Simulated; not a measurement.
# CH2BF3S: molecular dynamics, part 2 of 2

The plan is to follow the molecule's vibrations and see whether its bonds hold. The start is relaxed first. Runs: 150 steps of 0.25 fs under a Langevin thermostat at 500 K; 40 steps of 2.5 fs at constant energy, with velocities drawn for 1000 K. SMILES of the start: FBC(F)(F)S.

RKS B3LYP-D4/6-31G*. The steps go on from the part before.

## Step 6: Frames from the trajectory

Extended XYZ, with forces in eV/Å:

```xyz
8
time_fs=4.8 T=236 dE=0.2095
F    -0.863   -1.044    1.393    0.369   -0.228   -0.509
B    -0.323   -1.073    0.165   -0.378    0.235    0.087
C    -0.220    0.405   -0.533    2.163   -2.848   -0.006
F    -0.095    0.302   -1.883   -0.128    0.261   -0.283
F    -1.092    1.313   -0.222   -1.472    1.363    0.456
S     1.537    0.881    0.052   -0.293    0.040    0.349
H     0.037   -2.165   -0.323   -0.248    1.308    0.386
H     1.202    1.187    1.345   -0.013   -0.132   -0.481
8
time_fs=9.5 T=173 dE=0.2902
F    -0.855   -1.057    1.389    0.633   -0.262   -0.796
B    -0.288   -1.098    0.158   -1.615    2.295    1.364
C    -0.238    0.399   -0.520    2.601   -2.512   -0.485
F    -0.085    0.328   -1.881   -0.179    0.159    0.156
F    -1.099    1.320   -0.223   -1.459    1.031    0.546
S     1.541    0.900    0.062   -0.096   -0.318   -0.692
H     0.011   -2.132   -0.276    0.494   -0.434   -0.526
H     1.302    1.173    1.345   -0.379    0.041    0.433
8
time_fs=14.0 T=323 dE=0.2138
F    -0.844   -1.079    1.374    0.072   -0.073    0.421
B    -0.281   -1.093    0.180   -0.843    0.874   -0.215
C    -0.224    0.356   -0.524    1.303    0.348   -0.186
F    -0.078    0.352   -1.884   -0.141   -0.211    0.500
F    -1.112    1.325   -0.209   -0.101   -0.643    0.142
S     1.550    0.921    0.072   -0.386   -0.222    0.579
H     0.039   -2.142   -0.274    0.327    0.172   -0.250
H     1.341    1.163    1.428   -0.230   -0.246   -0.992
8
time_fs=18.8 T=269 dE=0.2838
F    -0.828   -1.107    1.366   -1.052    0.005    2.606
B    -0.294   -1.068    0.218    1.003   -0.560   -3.225
C    -0.196    0.322   -0.532    0.298    2.476    0.154
F    -0.060    0.362   -1.890   -0.156   -0.524    0.823
F    -1.125    1.318   -0.196    0.761   -1.449   -0.201
S     1.558    0.940    0.086   -0.382   -0.493   -0.461
H     0.120   -2.085   -0.318   -0.099    0.595    0.316
H     1.337    1.093    1.409   -0.373   -0.050   -0.012
8
time_fs=23.5 T=255 dE=0.2861
F    -0.826   -1.139    1.381   -0.778    0.077    1.471
B    -0.308   -1.056    0.208    0.483    1.043   -1.248
C    -0.173    0.321   -0.536   -0.325    2.816    0.430
F    -0.054    0.369   -1.892   -0.122   -0.534    0.742
F    -1.136    1.296   -0.181    0.998   -1.314   -0.348
S     1.562    0.952    0.097   -0.510   -0.545   -0.906
H     0.207   -1.934   -0.289    0.601   -1.575   -0.645
H     1.275    1.026    1.394   -0.347    0.032    0.504
8
time_fs=28.0 T=377 dE=0.1653
F    -0.838   -1.164    1.409    0.183    0.370   -0.931
B    -0.308   -1.025    0.187    1.000   -0.954   -0.019
C    -0.176    0.369   -0.540    0.250    1.041    0.614
F    -0.045    0.373   -1.897   -0.257   -0.153    0.695
F    -1.131    1.274   -0.163    0.287   -0.187   -0.417
S     1.560    0.964    0.112   -0.910   -0.434    0.201
H     0.305   -1.943   -0.334   -0.614    0.249    0.357
H     1.193    0.981    1.433    0.061    0.068   -0.500
8
time_fs=32.8 T=314 dE=0.2654
F    -0.848   -1.192    1.421    0.730    0.565   -2.079
B    -0.298   -1.026    0.170    0.592   -0.822    0.837
C    -0.184    0.422   -0.529    1.408   -1.524    0.201
F    -0.037    0.374   -1.900   -0.491    0.274    0.908
F    -1.131    1.256   -0.137   -0.733    1.065   -0.292
S     1.545    0.976    0.133   -1.018   -0.356   -0.021
H     0.312   -1.962   -0.352   -0.732    0.599    0.432
H     1.070    0.916    1.400    0.244    0.198    0.015
8
time_fs=37.5 T=400 dE=0.2893
F    -0.833   -1.224    1.398    0.487    0.581   -1.191
B    -0.273   -1.033    0.180   -0.583    1.321    0.741
C    -0.171    0.454   -0.505    1.177   -2.522   -0.108
F    -0.038    0.386   -1.896   -0.568    0.459    1.314
F    -1.147    1.251   -0.096   -0.607    1.133   -0.404
S     1.522    0.984    0.145   -0.911   -0.123    0.240
H     0.225   -1.917   -0.343    0.525   -1.117   -0.615
H     0.979    0.904    1.389    0.481    0.268    0.023
```

Reading of run 1. Against a set 500 K the second half averages 318 K with a spread of 55 K; 32 meV/atom has gone into potential energy, and a thermostat that acts over some 50 fs has not made it up in 38 fs. No bond forms or breaks.

## Step 7: Run 2

40 steps of 2.5 fs at constant energy, with velocities drawn for 1000 K, from the relaxed start.

File input.yaml:

```yaml
crystal:
  periodic: [false, false, false]
  atoms:
    - { symbol: F, position_ang: [-0.859416, -1.034776, 1.404665] }
    - { symbol: B, position_ang: [-0.347256, -1.029204, 0.18446] }
    - { symbol: C, position_ang: [-0.171824, 0.365546, -0.539951] }
    - { symbol: F, position_ang: [-0.098702, 0.27736, -1.894274] }
    - { symbol: F, position_ang: [-1.091019, 1.312001, -0.216625] }
    - { symbol: S, position_ang: [1.527633, 0.87491, 0.043164] }
    - { symbol: H, position_ang: [0.028194, -2.042248, -0.315234] }
    - { symbol: H, position_ang: [1.10449, 1.219311, 1.278094] }
basis:
  gaussian: { orbitals: "6-31G*" }
hamiltonian:
  xc: b3lyp
  dispersion: d4
md:
  timestep: 2.5
  n_steps: 40
  ensemble: nve
  temperature: 1000.0
  initial_velocities: maxwell_boltzmann
  seed: 450959
```

Started as:

```
$ dft run input.yaml --threads 2 --pin off --max-ram 3072MiB --backend cpu --events-out ev --progress --plain --runs-dir out
```

Standard output (excerpt; [...] marks lines left out):

```text
Warning: RAYON_NUM_THREADS=2 ignored (pool sized by the plan → 2); use --threads N
[...]
Functional definition: B3LYP
[...]
981 factors; integrals over basis functions are off by at most 5.9e-4 eV
[...]
mean field -20732.42946067 eV, -761.9027297343 hartree, gradient 3.3e-5 eV, S^2 0.000000; 0 other end points of the search recorded, 0 dependent functions left out
[...]
reference -20732.42965074 eV, -761.9027367192 hartree; 28, 28 occupied and 70, 70 virtual orbitals, 981 factors
md step     0: t =     0.00 fs  T =  1000.0 K  F+E_penalty+E_count = -20732.70651602 eV  E_kin = 0.775560 eV  conserved = -20731.93095602 eV  (25 SCF iters)
[...]
md step    10: t =    25.00 fs  T =  1556.4 K  F+E_penalty+E_count = -20732.15365782 eV  E_kin = 1.207116 eV  conserved = -20730.94654226 eV  (29 SCF iters, 11 dispersion substeps)
[...]
md step    40: t =   100.00 fs  T =  4324.5 K  F+E_penalty+E_count = -20726.28805886 eV  E_kin = 3.353942 eV  conserved = -20722.93411656 eV  (96 SCF iters, 27 dispersion substeps)
Total energy: -20726.28836807 eV, -761.6770487438 hartree
Atom 0 at    -0.827540    -1.046038     1.396669 Å, force     0.490040     0.540995    -0.469725 eV/Å
Atom 1 at    -0.316088    -0.929749     0.188034 Å, force    -0.299976     0.359879     0.512562 eV/Å
Atom 2 at    -0.005271     0.535301    -0.624289 Å, force    -1.042980    -1.310836     1.257414 eV/Å
Atom 3 at    -0.149188     0.175991    -1.911419 Å, force    -0.918739     0.478549    -0.965891 eV/Å
Atom 4 at    -1.060683     1.309735    -0.176237 Å, force     0.255471     0.253592    -0.780657 eV/Å
Atom 5 at     1.573201     0.864986    -0.164321 Å, force     1.230696     0.406658     0.864969 eV/Å
Atom 6 at    -0.251880    -1.853705    -0.510355 Å, force     0.280078    -0.728785    -0.404237 eV/Å
Atom 7 at    -2.604600     0.422631     8.751636 Å, force     0.005410    -0.000051    -0.014435 eV/Å
Dipole moment:    -0.052508    -0.217796     0.009171 e Å
```

Wall time 3.3 min (2 threads of Arm Neoverse N1, shared host); peak memory 0.21 GiB.

## Step 8: What the atoms did

The trajectory, every 3 steps (energies from step 0):

```
time (fs)  T (K)  potential energy change (meV/atom)  total energy change (meV/atom)
      0.0   1000                                 0.0                            0.00
      7.5    198                               116.8                           39.05
     15.0    439                               142.3                           87.84
     22.5    492                               181.7                          132.50
     30.0    836                                40.5                           24.60
     37.5    883                                42.9                           31.56
     45.0    390                               104.9                           45.73
     52.5    521                               161.2                          114.76
     60.0    319                               237.4                          171.41
     67.5   2114                               344.8                          452.78
     75.0   5294                               714.0                         1130.29
     82.5   4649                               771.5                         1125.21
     90.0   4308                               804.4                         1125.05
     97.5   4396                               794.8                         1124.03
    100.0   4325                               802.3                         1124.60
```

time (fs), T (K) and a bar:
```
      0.0       1000 ###
      5.0        798 ##
      7.5        198 
     12.5        627 #
     17.5       1379 ####
     22.5        492 #
     25.0       1556 ####
     30.0        836 ##
     35.0        299 
     40.0        584 #
     42.5       1017 ###
     47.5        413 #
     52.5        521 #
     57.5        566 #
     60.0        319 
     65.0       1382 ####
     70.0       9438 ##############################
     75.0       5294 #################
     77.5       4896 ###############
     82.5       4649 ##############
     87.5       4371 ##############
     92.5       4296 #############
     95.0       4354 #############
    100.0       4325 #############
```

Bonds that form or break, judged by distance (formed within 1.15 times the sum of covalent radii and held on average over 10 fs, broken when stretched by half; pairs already stretched at the start don't count as bonds):

```
time (fs)   bond   event
     70.0  S6–H8  breaks
```

## Step 9: Frames from the trajectory

Positions (Å) and forces (eV/Å):

```xyz
8
time_fs=12.5 T=627 dE=0.4081
F    -0.834   -0.990    1.375   -0.433   -0.529    0.373
B    -0.366   -1.069    0.142    0.683   -0.257    1.006
C    -0.262    0.328   -0.516    1.801    1.104   -1.103
F    -0.052    0.277   -1.877   -0.559    0.117    0.475
F    -1.091    1.319   -0.193   -0.833   -0.125   -0.117
S     1.509    0.866    0.041    0.655   -0.908   -1.602
H     0.174   -2.075   -0.245   -0.482    0.348   -0.146
H     1.463    1.408    1.236   -0.833    0.249    1.115
8
time_fs=25.0 T=1556 dE=0.5529
F    -0.841   -0.985    1.387    0.085   -0.568    0.324
B    -0.324   -1.062    0.178   -0.418    0.591   -0.892
C    -0.172    0.368   -0.540   -0.675   -0.153    1.208
F    -0.043    0.287   -1.863   -0.445    0.143   -1.247
F    -1.142    1.320   -0.183    1.069   -0.950   -0.557
S     1.511    0.840    0.017   -0.620    1.565    3.168
H    -0.038   -2.097   -0.415   -0.051    0.599    0.684
H     1.025    1.417    1.375    1.055   -1.226   -2.687
8
time_fs=37.5 T=883 dE=0.3433
F    -0.844   -1.016    1.421    0.088    0.540   -0.034
B    -0.349   -0.952    0.188   -0.261   -2.445    0.164
C    -0.139    0.401   -0.515   -0.502   -0.576   -2.256
F    -0.068    0.307   -1.916   -0.176   -0.003    1.062
F    -1.127    1.261   -0.207    0.040    0.903    0.087
S     1.522    0.839    0.030   -0.672    0.989    1.993
H    -0.111   -2.047   -0.299    0.126    0.772   -0.032
H     0.865    1.172    1.250    1.356   -0.181   -0.983
8
time_fs=50.0 T=823 dE=0.3309
F    -0.845   -1.018    1.457    0.133    0.156   -1.032
B    -0.396   -1.001    0.195    1.160   -0.627   -0.456
C    -0.185    0.351   -0.614   -0.500    0.046    2.775
F    -0.104    0.328   -1.932    0.359   -0.154   -0.696
F    -1.104    1.261   -0.234   -0.470    0.879   -0.170
S     1.540    0.862    0.067    0.600   -0.158   -0.937
H     0.087   -1.962   -0.366   -0.516   -0.022    0.588
H     1.399    1.102    1.389   -0.766   -0.121   -0.071
8
time_fs=62.5 T=1235 dE=1.1661
F    -0.837   -1.005    1.425   -0.158   -0.057    0.556
B    -0.353   -1.112    0.206   -0.368    0.784   -0.168
C    -0.253    0.322   -0.528    1.689    0.734   -2.178
F    -0.121    0.333   -1.952   -0.065   -0.537    2.127
F    -1.112    1.318   -0.265   -0.124   -0.667    0.481
S     1.572    0.878    0.063   -1.959   -0.420    3.226
H    -0.049   -2.206   -0.155    0.189    0.303   -0.433
H     1.185    0.956    1.699    0.797   -0.140   -3.611
8
time_fs=75.0 T=5294 dE=5.7122
F    -0.835   -1.000    1.417    0.239   -0.579   -0.405
B    -0.340   -1.107    0.184   -0.439    2.377    0.167
C    -0.162    0.362   -0.584   -0.350   -0.184    3.439
F    -0.138    0.301   -1.867    0.236   -0.337   -3.295
F    -1.123    1.331   -0.266    0.926   -0.891    0.218
S     1.583    0.875    0.002   -1.070   -0.149    0.657
H    -0.035   -2.127   -0.317    0.100   -0.305   -0.045
H     0.079    0.714    3.291    0.358    0.068   -0.737
8
time_fs=87.5 T=4371 dE=6.3918
F    -0.822   -1.028    1.393   -0.340    0.167    0.422
B    -0.363   -0.925    0.172    0.316   -1.308    0.956
C    -0.076    0.429   -0.473   -0.029    0.825   -3.075
F    -0.141    0.241   -1.909    0.029   -0.120    1.065
F    -1.079    1.287   -0.241   -0.457    1.098    0.643
S     1.570    0.863   -0.095    0.394    0.332    0.572
H    -0.043   -1.872   -0.401    0.075   -0.993   -0.549
H    -1.282    0.567    6.068    0.013    0.000   -0.034
8
time_fs=100.0 T=4325 dE=6.4185
F    -0.828   -1.046    1.397    0.490    0.541   -0.470
B    -0.316   -0.930    0.188   -0.300    0.360    0.513
C    -0.005    0.535   -0.624   -1.043   -1.311    1.257
F    -0.149    0.176   -1.911   -0.919    0.478   -0.966
F    -1.061    1.310   -0.176    0.256    0.254   -0.781
S     1.573    0.865   -0.164    1.231    0.407    0.865
H    -0.252   -1.854   -0.510    0.280   -0.729   -0.404
H    -2.605    0.423    8.752    0.005    0.000   -0.014
```

Reading of run 2. The run blows up, reaching 9438 K, so it describes no real motion.

## Step 10: What came out

What follows sums up all 2 parts.

```
                                 quantity                                     value
                  relaxation of the start                  10 moves, 0.370 eV lower
                            run 1: length                      150 steps of 0.25 fs
  run 1: temperature, first and last step                             438 and 400 K
          run 1: temperature, second half             mean 318 K, from 234 to 429 K
     run 1: potential energy, second half   +32 meV/atom from this run's first step
            run 1: bonds formed or broken                                         0
                            run 2: length                        40 steps of 2.5 fs
  run 2: temperature, first and last step                           1000 and 4325 K
          run 2: temperature, second half           mean 3564 K, from 319 to 9438 K
     run 2: potential energy, second half  +515 meV/atom from this run's first step
run 2: largest change of the total energy                          1147.87 meV/atom
            run 2: bonds formed or broken                                         1
```

**Reading.** Mean temperatures of the second halves: 318 K, none that means anything (unstable run). Bonds changed in run 2 (an artefact of the unstable or too long step). A run of 100 fs with 8 atoms shows the motion but fixes no equilibrium value. The nuclei move classically, without zero-point motion, which matters most for hydrogen.
